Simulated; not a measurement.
# Sn2NO2: the cost of one run

Computed with an electronic-structure code (DFT PBE+D3(BJ), scalar-relativistic, plane waves, PAW, unless a step's input says otherwise).

18 further runs of the same task are left out: 1 that didn't finish, 17 set aside as unsound or not needed.

## Step 1: The system as given

It takes space group P1 (No. 1, triclinic). The conventional cell has a = 3.377 Å, b = 3.936 Å, c = 19.664 Å, α = 90.00°, β = 90.00°, γ = 90.00°. Around Sn (site symmetry 1) lie 1 N at 2.03 Å and 3 O at 2.14 to 2.17 Å. Sn (site symmetry 1) has 3 O at 2.14 to 2.17 Å as nearest neighbours. Around O (site symmetry 1) lie 1 N at 1.36 Å. O (site symmetry 1) is surrounded by 3 Sn at 2.14 to 2.17 Å. N (site symmetry 1) has 1 O at 1.36 Å as nearest neighbours.

As a file:

```
Sn O N
1.0
     3.93597    0.00000    0.00000
     0.00000    3.37684    0.00000
     0.00000    0.00000   19.66402
Sn O N
2 2 1
Direct
  0.12879 0.25000 0.33889
  0.62879 0.75000 0.20342
  0.43121 0.75000 0.30502
  0.93121 0.25000 0.23729
  0.50379 0.62500 0.36890
```

This is the geometry of the first run shown, built on a cell relaxed beforehand with the same method.

## Step 2: Plan of the line

Atoms count from 1 in the order of the input.

N is moved along a line over the surface and along the normal, above a rigid substrate.

First coordinate, position of N5 along the diagonal of the surface cell, from above Sn1: 8 values from 0.00 to 4.54 Å, periodic. Second coordinate, height of N5 above the plane of Sn1: 8 values from 0.03 to 3.85 Å.

Nothing else is relaxed. Points are written as (first, second).

## Step 3: Grid point (1.94 Å, 0.59 Å)

A dipole layer in the vacuum cancels the field that periodic copies would set up if the slab's two faces differ.

The input, input.yaml:

```yaml
crystal:
  lattice:
    - [3.935969795, 0.0, 0.0]
    - [0.0, 3.3768435155, 0.0]
    - [0.0, 0.0, 19.664022116]
  atoms:
    - { symbol: Sn, position: [0.1287884791, 0.25, 0.3388941528] }
    - { symbol: Sn, position: [0.6287884791, 0.75, 0.2034171837] }
    - { symbol: O, position: [0.4312115209, 0.75, 0.3050244387] }
    - { symbol: O, position: [0.9312115209, 0.25, 0.2372868979] }
    - { symbol: "N", position: [0.5037884791, 0.625, 0.3688981874], spin: 3.0 }
basis:
  ecutwfc: 420
kpoints:
  mp_grid: { grid: [7, 8, 1] }
hamiltonian:
  xc: pbe
  pseudopotentials: { kind: paw, paw: { folder: soft_1 } }
  dispersion: d3bj
scf:
  occupations: { method: gaussian, width: 0.05 }
output:
  forces: true
  eigenvalues: true
  populations: true
magnetization:
  spin_polarized: true
efield:
  axis: 3
  dipole_correction: true
  ramp_width: 0.04
```

Run with:

```
dft run input.yaml --threads 1 --pin off --max-ram 3072MiB --backend cpu --events-out ev --progress --plain --runs-dir out
```

Q: Estimate wall time and peak memory on 1 thread of Arm Neoverse V2, shared host.

About 74 s, with a peak of 0.6 GiB.
